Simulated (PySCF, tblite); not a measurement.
**C5H12SSeSi: geometry, infrared bands and NMR shifts**

What infrared bands and NMR shifts should C5H12SSeSi (`CS[C@@H]1CC[Si@@H]1C[SeH]`) show?

Programs: tblite 0.8.0 and PySCF 2.14.0, with density-fitted response routines of our own. Each step states its level of theory. These are calculated values for one molecule in the gas phase, unless marked as measured. Atoms are numbered from 0 throughout.

## Step 1: Starting geometry

20 atoms, charge 0, multiplicity 1; geometry from: force field or distance geometry start.

Bonds of the start (Å): C0–S1 1.84, S1–C2 1.81, C2–C3 1.49, C3–C4 1.51, C4–Si5 1.86, Si5–C6 1.84, C6–Se7 1.94, Si5–C2 1.85, C0–H8 1.12, C0–H9 1.11, C0–H10 1.10, C2–H11 1.11, C3–H12 1.08, C3–H13 1.13, C4–H14 1.09, C4–H15 1.11, Si5–H16 1.46, C6–H17 1.09, C6–H18 1.12, Se7–H19 1.53.

## Step 2: Geometry optimisation with GFN2-xTB

The job: settings as JSON, then the geometry in Å.

```
{"job": {"kind": "relax", "xc": "GFN2-xTB", "basis": "xTB"}, "charge": 0, "multiplicity": 1}
C      2.899200     1.418400    -0.692700
S      1.089700     1.210600    -0.929000
C      0.588000    -0.042000     0.272900
C      0.758100    -1.427000    -0.258400
C     -0.558400    -1.946100     0.277100
Si    -1.219800    -0.239900     0.585300
C     -2.404000     0.276000    -0.729200
Se    -3.561200     1.629100     0.034600
H      3.012800     1.752700     0.372000
H      3.432800     0.451900    -0.807800
H      3.305000     2.200700    -1.348000
H      1.162000     0.079600     1.213800
H      0.882400    -1.438500    -1.332500
H      1.628600    -1.922100     0.266700
H     -0.528400    -2.499500     1.219000
H     -1.169900    -2.422400    -0.521300
H     -1.580000     0.061100     1.972400
H     -1.940500     0.563900    -1.678400
H     -3.050700    -0.610900    -0.944800
H     -2.750900     2.915000     0.206100
```

On the command line:

```bash
> OMP_NUM_THREADS=1 python probes_run.py task.json out
```

One launch serves the whole session: the jobs run in the order shown.

Standard output:

```text
step      E/eV     max force
  0    -677.31083    2.820
  1    -677.61911    0.918
  2    -677.74366    0.847
  3    -677.87855    0.709
  4    -677.94244    0.662
  5    -678.00069    0.507
  6    -678.03623    0.405
  7    -678.06274    0.386
  8    -678.07878    0.319
  9    -678.08895    0.257
 10    -678.09535    0.155
 11    -678.09911    0.127
 12    -678.10162    0.121
 13    -678.10346    0.090
 14    -678.10488    0.087
 15    -678.10612    0.088
 16    -678.10731    0.082
 17    -678.10839    0.069
 18    -678.10925    0.069
 19    -678.10998    0.061
 20    -678.11081    0.092
 21    -678.11190    0.111
 22    -678.11313    0.090
 23    -678.11429    0.102
 24    -678.11545    0.097
 25    -678.11681    0.095
 26    -678.11848    0.107
 27    -678.12025    0.092
 28    -678.12178    0.092
 29    -678.12305    0.073
 30    -678.12435    0.098
 31    -678.12567    0.091
 32    -678.12674    0.070
 33    -678.12753    0.060
 34    -678.12824    0.060
 35    -678.12907    0.071
 36    -678.13007    0.075
 37    -678.13108    0.074
 38    -678.13190    0.059
 39    -678.13248    0.049
 40    -678.13295    0.047
 41    -678.13349    0.062
 42    -678.13413    0.066
 43    -678.13483    0.067
 44    -678.13549    0.059
 45    -678.13614    0.059
 46    -678.13694    0.075
 47    -678.13811    0.122
 48    -678.13961    0.129
 49    -678.14100    0.086
 50    -678.14211    0.077
 51    -678.14322    0.087
 52    -678.14445    0.108
 53    -678.14566    0.091
 54    -678.14662    0.059
 55    -678.14730    0.074
 56    -678.14797    0.081
 57    -678.14893    0.097
 58    -678.15014    0.105
 59    -678.15116    0.078
 60    -678.15201    0.073
 61    -678.15272    0.068
 62    -678.15368    0.081
 63    -678.15449    0.075
 64    -678.15550    0.073
 65    -678.15634    0.077
 66    -678.15726    0.072
 67    -678.15822    0.076
 68    -678.15920    0.061
 69    -678.16004    0.075
 70    -678.16064    0.083
 71    -678.16108    0.077
 72    -678.16143    0.049
 73    -678.16191    0.044
 74    -678.16226    0.054
 75    -678.16292    0.081
 76    -678.16360    0.080
 77    -678.16447    0.064
 78    -678.16547    0.069
 79    -678.16667    0.072
 80    -678.16789    0.076
 81    -678.16895    0.077
 82    -678.16994    0.071
 83    -678.17102    0.071
 84    -678.17206    0.078
 85    -678.17290    0.074
 86    -678.17361    0.072
 87    -678.17441    0.087
 88    -678.17531    0.121
 89    -678.17633    0.108
 90    -678.17721    0.047
 91    -678.17782    0.043
 92    -678.17831    0.058
 93    -678.17930    0.081
 94    -678.18028    0.071
 95    -678.18121    0.055
 96    -678.18201    0.055
 97    -678.18258    0.063
 98    -678.18314    0.060
 99    -678.18364    0.053
100    -678.18420    0.060
101    -678.18488    0.068
102    -678.18569    0.063
103    -678.18645    0.057
104    -678.18712    0.063
105    -678.18764    0.063
106    -678.18811    0.059
107    -678.18845    0.040
108    -678.18869    0.039
109    -678.18886    0.036
110    -678.18907    0.030
111    -678.18926    0.031
112    -678.18942    0.029
113    -678.18957    0.038
114    -678.18973    0.034
115    -678.18990    0.030
116    -678.19006    0.026
117    -678.19020    0.027
118    -678.19033    0.028
119    -678.19050    0.033
120    -678.19070    0.038
121    -678.19090    0.036
122    -678.19106    0.029
123    -678.19115    0.025
124    -678.19121    0.020
125    -678.19127    0.021
126    -678.19136    0.025
127    -678.19152    0.027
128    -678.19176    0.028
129    -678.19201    0.025
130    -678.19218    0.021
131    -678.19226    0.021
132    -678.19233    0.018
133    -678.19239    0.017
134    -678.19244    0.011
135    -678.19247    0.010
136    -678.19249    0.011
137    -678.19252    0.010
138    -678.19255    0.012
139    -678.19259    0.014
140    -678.19261    0.010
141    -678.19263    0.009
```

Along the way: (not every step is listed)

| step | energy from step 0 (eV) | largest force (eV/Å) |
| --- | --- | --- |
| 0 | 0.0000 | 2.8201 |
| 1 | -0.3083 | 0.9185 |
| 2 | -0.4328 | 0.8472 |
| 3 | -0.5677 | 0.7092 |
| 4 | -0.6316 | 0.6622 |
| 5 | -0.6899 | 0.5070 |
| 6 | -0.7254 | 0.4050 |
| 7 | -0.7519 | 0.3856 |
| 8 | -0.7680 | 0.3187 |
| 20 | -0.8000 | 0.0921 |
| 32 | -0.8159 | 0.0702 |
| 44 | -0.8247 | 0.0589 |
| 56 | -0.8371 | 0.0808 |
| 68 | -0.8484 | 0.0614 |
| 80 | -0.8571 | 0.0765 |
| 92 | -0.8675 | 0.0581 |
| 104 | -0.8763 | 0.0631 |
| 116 | -0.8792 | 0.0260 |
| 128 | -0.8809 | 0.0281 |
| 136 | -0.8817 | 0.0110 |
| 137 | -0.8817 | 0.0096 |
| 138 | -0.8817 | 0.0121 |
| 139 | -0.8818 | 0.0145 |
| 140 | -0.8818 | 0.0102 |
| 141 | -0.8818 | 0.0095 |

Distances of close pairs at the start and the end, largest changes first:

| bond | before (Å) | after (Å) | change (Å) |
| --- | --- | --- | --- |
| Se7–H19 | 1.530 | 1.440 | -0.089 |
| C2–Si5 | 1.845 | 1.925 | +0.080 |
| C4–Si5 | 1.856 | 1.913 | +0.057 |
| Si5–C6 | 1.843 | 1.900 | +0.057 |
| C2–C3 | 1.493 | 1.539 | +0.046 |
| C3–H13 | 1.131 | 1.090 | -0.041 |
| C0–H8 | 1.122 | 1.087 | -0.035 |
| C6–Se7 | 1.937 | 1.971 | +0.033 |

The end geometry stands in the next job.

## Step 3: Harmonic vibrations with GFN2-xTB

The job: settings as JSON, then the geometry in Å.

```
{"job": {"kind": "ir", "xc": "GFN2-xTB", "basis": "xTB"}, "charge": 0, "multiplicity": 1}
C      2.651582     1.458585    -0.670905
S      0.843348     1.387221    -0.802634
C      0.500712     0.060516     0.394895
C      0.863264    -1.354323    -0.089500
C     -0.471689    -2.085000     0.156814
Si    -1.338783    -0.450832     0.643692
C     -2.560936     0.273678    -0.617667
Se    -2.932142     2.159682    -0.183159
H      2.928314     1.667314     0.359194
H      3.077754     0.514208    -0.998276
H      2.983717     2.262960    -1.318899
H      1.020167     0.340282     1.310706
H      1.122012    -1.349909    -1.147595
H      1.695146    -1.786379     0.466006
H     -0.401396    -2.807198     0.965766
H     -0.841195    -2.612148    -0.719147
H     -1.841297    -0.290562     2.009657
H     -2.200918     0.242154    -1.644078
H     -3.528460    -0.223512    -0.571581
H     -1.574346     2.603944    -0.365720
```

Standard output:

```text
mode    cm-1     km/mol
  1      21.8      1.08
  2      48.4      0.35
  3      67.4      2.83
  4      87.6      0.38
  5     102.2      2.76
  6     139.6      0.23
  7     161.1      2.28
  8     183.2      7.22
  9     229.7     13.39
 10     264.7      3.52
 11     310.9      2.59
 12     483.6     27.40
 13     534.7     49.00
 14     544.3     13.74
 15     585.4     53.76
 16     617.8     29.78
 17     675.4     63.88
 18     688.8     29.99
 19     726.8     10.94
 20     727.9     63.14
 21     754.3     79.92
 22     769.2     78.39
 23     859.6     87.86
 24     889.8     20.32
 25     943.4     23.54
 26     944.7      1.81
 27     991.9      5.45
 28    1032.4      7.30
 29    1042.3      0.98
 30    1061.9      1.77
 31    1117.1      2.20
 32    1126.8      5.48
 33    1183.0      5.34
 34    1205.4      3.89
 35    1227.1     10.72
 36    1284.1      1.63
 37    1316.9      4.71
 38    1398.1     10.99
 39    1450.0      5.42
 40    1453.3      5.53
 41    1463.3      0.99
 42    1483.5      2.39
 43    2083.2    282.91
 44    2260.7    284.70
 45    2953.5     15.55
 46    2984.8      9.22
 47    2986.2     24.36
 48    2990.7     15.64
 49    3000.1     20.95
 50    3014.4     45.93
 51    3018.4     10.07
 52    3023.4     26.43
 53    3023.9     12.62
 54    3059.7      5.85
```

The strongest bands and the atoms that carry them (share of the mass-weighted mode):

| cm⁻¹ | km/mol | atoms |
| --- | --- | --- |
| 585 | 53.8 | H16 55 % |
| 675 | 63.9 | H19 28 %, H16 23 %, C6 11 % |
| 728 | 63.1 | C4 36 %, Si5 20 %, H15 17 %, C2 11 % |
| 754 | 79.9 | C6 26 %, Si5 19 %, H19 13 %, H17 11 % |
| 769 | 78.4 | H19 31 %, C6 19 %, H18 18 % |
| 860 | 87.9 | C2 28 %, Si5 20 %, C4 12 %, H11 12 % |
| 2083 | 282.9 | H19 99 % |
| 2261 | 284.7 | H16 97 % |

## Step 4: Nuclear shieldings: PBE0/pcSseg-1

Settings changed since step 3:

```diff
@@ -1,2 +1,2 @@
-{"job": {"kind": "ir", "xc": "GFN2-xTB", "basis": "xTB"}, "charge": 0, "multiplicity": 1}
+{"job": {"kind": "nmr", "xc": "PBE0", "basis": "pcSseg-1"}, "charge": 0, "multiplicity": 1}
 C      2.651582     1.458585    -0.670905
```

Method: GIAO PBE0/pcSseg-1 NMR shielding, non-relativistic, gas phase.

Standard output:

```text
coarse grid: 75624 points
cycle   1  E = -3285.8237246592  dE = -2.976e-01  |g| = 7.659e-01  |ddm| = 4.182e+00
cycle   2  E = -3285.8154509027  dE =  8.274e-03  |g| = 5.924e-01  |ddm| = 8.655e-01
cycle   3  E = -3285.8714785752  dE = -5.603e-02  |g| = 1.721e-01  |ddm| = 6.319e-01
cycle   4  E = -3285.8790426241  dE = -7.564e-03  |g| = 3.966e-02  |ddm| = 2.216e-01
cycle   5  E = -3285.8794059584  dE = -3.633e-04  |g| = 1.102e-02  |ddm| = 5.390e-02
cycle   6  E = -3285.8794368058  dE = -3.085e-05  |g| = 2.269e-03  |ddm| = 1.305e-02
cycle   7  E = -3285.8794379766  dE = -1.171e-06  |g| = 7.238e-04  |ddm| = 3.034e-03
final grid: 157256 points
cycle   8  E = -3285.8794326398  dE = -1.421e-08  |g| = 8.537e-04  |ddm| = 2.832e-03
cycle   9  E = -3285.8794324888  dE =  1.510e-07  |g| = 1.140e-03  |ddm| = 2.307e-03
cycle  10  E = -3285.8794328337  dE = -3.450e-07  |g| = 1.219e-04  |ddm| = 1.280e-03
cycle  11  E = -3285.8794328376  dE = -3.894e-09  |g| = 1.139e-05  |ddm| = 1.479e-04
cycle  12  E = -3285.8794328377  dE = -2.592e-11  |g| = 3.733e-06  |ddm| = 1.724e-05
converged SCF energy = -3285.8794328377

GIAO shielding tensors (ppm)
atom      isotropic    diamagn.    paramagn.     s11        s22        s33       span
  0 C      164.765     251.616     -86.851    141.916    165.169    187.210     45.294
  1 S      507.325    1058.813    -551.487    362.959    451.272    707.746    344.787
  2 C      148.735     254.984    -106.249    128.571    156.037    161.598     33.027
  3 C      153.549     252.029     -98.480    123.885    154.972    181.790     57.906
  4 C      173.356     255.062     -81.706    152.573    176.514    190.982     38.409
  5 Si     354.046     879.495    -525.449    324.333    352.951    384.855     60.523
  6 C      182.340     252.564     -70.225    170.199    180.948    195.872     25.672
  7 Se    1908.134    2997.867   -1089.733   1658.349   1694.049   2372.005    713.656
  8 H       29.886      30.511      -0.625     24.817     27.707     37.134     12.318
  9 H       29.353      30.939      -1.586     23.675     28.301     36.083     12.408
 10 H       29.804      29.076       0.728     24.370     26.557     38.485     14.116
 11 H       29.089      34.344      -5.255     25.204     29.208     32.856      7.652
 12 H       29.604      33.159      -3.555     25.055     30.206     33.551      8.497
 13 H       28.884      32.380      -3.496     24.002     28.050     34.599     10.597
 14 H       30.269      30.696      -0.427     25.916     27.858     37.032     11.116
 15 H       30.323      31.000      -0.676     26.836     27.245     36.890     10.054
 16 H       26.645      29.127      -2.483     22.758     25.673     31.502      8.744
 17 H       29.188      31.419      -2.231     24.005     26.963     36.596     12.590
 18 H       30.637      28.784       1.853     23.866     28.554     39.492     15.626
 19 H       28.971      29.845      -0.874     17.120     27.095     42.699     25.579
```

Wall time 1.7 min (1 thread of Arm Neoverse N1, shared host); peak memory 1.1 GiB.

Shifts follow as δ = σ(reference) − σ, with reference shieldings (ppm) from runs at the same level and on the same kind of geometry: 1H TMS 31.72, 13C TMS 186.9, 29Si TMS 349.2, 77Se Me2Se 1758, 33S CS2 504. The references are single molecules in the gas phase. Atoms listed in one row are averaged.

| atoms | environment | σ (ppm) | δ (ppm) |
| --- | --- | --- | --- |
| C2 | sp3 CH bonded to S and Si | 148.7 | 38.2 |
| C3 | sp3 CH2 in a ring | 153.5 | 33.4 |
| C0 | methyl carbon bonded to S | 164.8 | 22.2 |
| C4 | sp3 CH2 bonded to Si | 173.4 | 13.6 |
| C6 | sp3 CH2 bonded to Se and Si | 182.3 | 4.6 |
| H16 | hydrogen on a silicon bonded to 3 C, in a 4-membered ring | 26.64 | 5.07 |
| H13 | hydrogen on an sp3 CH2 in a ring | 28.88 | 2.83 |
| H19 | hydrogen on a selenium bonded to C | 28.97 | 2.75 |
| H11 | hydrogen on an sp3 CH bonded to S and Si | 29.09 | 2.63 |
| H17 | hydrogen on an sp3 CH2 bonded to Se and Si | 29.19 | 2.53 |
| H12 | hydrogen on an sp3 CH2 in a ring | 29.60 | 2.11 |
| H8, H9, H10 | hydrogen on a methyl carbon bonded to S | 29.68 | 2.04 |
| H14 | hydrogen on an sp3 CH2 bonded to Si | 30.27 | 1.45 |
| H15 | hydrogen on an sp3 CH2 bonded to Si | 30.32 | 1.39 |
| H18 | hydrogen on an sp3 CH2 bonded to Se and Si | 30.64 | 1.08 |
| S1 | sulfide sulfur | 507 | -4 |
| Si5 | silicon bonded to 3 C, H, in a 4-membered ring | 354.0 | -4.9 |
| Se7 | selenium bonded to C, H | 1908 | -150 |

Charges from the same density, by scheme (e):

| atoms | Mulliken | IAO | Hirshfeld | ESP fit |
| --- | --- | --- | --- | --- |
| C0 | -0.36 | -0.50 | -0.12 | -0.45 |
| S1 | -0.05 | 0.06 | 0.00 | -0.10 |
| C2 | -0.65 | -0.47 | -0.12 | -0.48 |
| C3 | -0.15 | -0.26 | -0.08 | 0.24 |
| C4 | -0.53 | -0.55 | -0.17 | -0.54 |
| Si5 | 0.92 | 0.90 | 0.36 | 0.69 |
| C6 | -0.59 | -0.65 | -0.18 | -0.82 |
| Se7 | -0.19 | 0.00 | -0.01 | -0.13 |

Mayer bond orders: C0–S1 0.99, S1–C2 1.01, C2–C3 0.94, C3–C4 1.02, C4–Si5 0.91, Si5–C6 0.88, C6–Se7 1.01, Si5–C2 0.82.

Ring of atoms C2, C3, C4, Si5: NICS(0) 1.1, NICS(1) -0.5, NICS(1)zz 5.3 ppm (means of both faces).

## Step 5: What came out

```
                                                              quantity                                                           value
                             strongest single infrared mode (GFN2-xTB)                                           2261 cm⁻¹, 285 km/mol
                                          zero-point energy (GFN2-xTB)                                                   95.2 kcal/mol
                                13C shifts against TMS (PBE0/pcSseg-1)                                 38.2, 33.4, 22.2, 13.6, 4.6 ppm
1H shifts against TMS (PBE0/pcSseg-1, means over atoms taken as alike)  5.07, 2.83, 2.75, 2.63, 2.53, 2.11, 2.04, 1.45, 1.39, 1.08 ppm
                                33S shifts against CS2 (PBE0/pcSseg-1)                                                          -4 ppm
                               29Si shifts against TMS (PBE0/pcSseg-1)                                                        -4.9 ppm
                             77Se shifts against Me2Se (PBE0/pcSseg-1)                                                        -150 ppm
```

The optimisation took 141 steps and gained 0.882 eV; among the close pairs (by a distance rule), Se7–H19 changed most, from 1.530 to 1.440 Å. No mode is imaginary among the 54: a minimum at this level. The strongest single mode, at 2261 cm⁻¹, moves mainly H16. Unscaled tight-binding wavenumbers are off by several per cent, some by more. Its intensities can rank the bands wrongly. At PBE0/pcSseg-1: The widest tensor belongs to Se7: span 714 ppm, with a paramagnetic part of -1090 ppm. Spin-orbit coupling is left out, which matters for shieldings and couplings at and beside the heavy atoms.
